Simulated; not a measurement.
# TeOsSe: the cost of one run

Program: an electronic-structure code. Level of theory: DFT PBE+D3(BJ), scalar-relativistic, plane waves, PAW. These are calculated values, not measurements.

## Step 1: The structure to begin with

The structure is trigonal, space group P3m1 (No. 156). Conventional cell: a = 3.717 Å, b = 3.717 Å, c = 20.152 Å, α = 90.00°, β = 90.00°, γ = 120.00°. Around Os (site symmetry 3m) lie 3 Se at 2.66 Å and 3 Te at 2.66 Å. Se (site symmetry 3m) has 3 Os at 2.66 Å as nearest neighbours. Te (site symmetry 3m) is surrounded by 3 Os at 2.66 Å.

Coordinates:

```cif
data_structure
_symmetry_space_group_name_H-M 'P3m1'
_symmetry_Int_Tables_number 156
_cell_length_a 3.7166
_cell_length_b 3.7166
_cell_length_c 20.1523
_cell_angle_alpha 90.000
_cell_angle_beta 90.000
_cell_angle_gamma 120.000
_cell_volume 241.07
loop_
_atom_site_label
_atom_site_type_symbol
_atom_site_symmetry_multiplicity
_atom_site_Wyckoff_symbol
_atom_site_fract_x
_atom_site_fract_y
_atom_site_fract_z
_atom_site_occupancy
Os1 Os 1 a 0.00000 0.00000 0.50000 1
Se1 Se 1 b 0.33333 0.66667 0.57821 1
Te1 Te 1 c 0.66667 0.33333 0.42179 1
```

Free-standing sheet.

## Step 2: Relaxing the sheet and its cell in the plane

input.yaml reads:

```yaml
crystal:
  lattice:
    - [3.71658624, 0.0, 0.0]
    - [-1.85829312, 3.2186581, 0.0]
    - [0.0, 0.0, 20.152263905]
  atoms:
    - { symbol: Os, position: [0.0, 0.0, 0.5], spin: 1.0 }
    - { symbol: Se, position: [0.33333333, 0.66666667, 0.5782111608] }
    - { symbol: Te, position: [0.66666667, 0.33333333, 0.4217888392] }
basis:
  ecutwfc: 420.0
  fft_grid_basis: typed
kpoints:
  mp_grid: { grid: [12, 12, 1] }
hamiltonian:
  xc: pbe
  dispersion: d3bj
  pseudopotentials: { kind: paw }
scf:
  occupations: { method: gaussian, width: 0.05 }
output:
  forces: true
  eigenvalues: true
  populations: true
  stress: true
efield:
  axis: 3
  dipole_correction: true
  ramp_width: 0.04
magnetization:
  spin_polarized: true
relax:
  adjacent_minimum: "off"
  f_tol: 0.02
  max_steps: 60
  cell: { fix: [c, alpha, beta], stress_tol: 0.05 }
```

Launch:

```console
> dft run input.yaml --threads 1 --pin off --max-ram 2211MiB --backend cpu --events-out ev --progress --plain --runs-dir out
```

Q: Estimate wall time and peak memory on 1 thread of Arm Neoverse N1, shared host.

About 17 min, with a peak of 0.84 GiB.
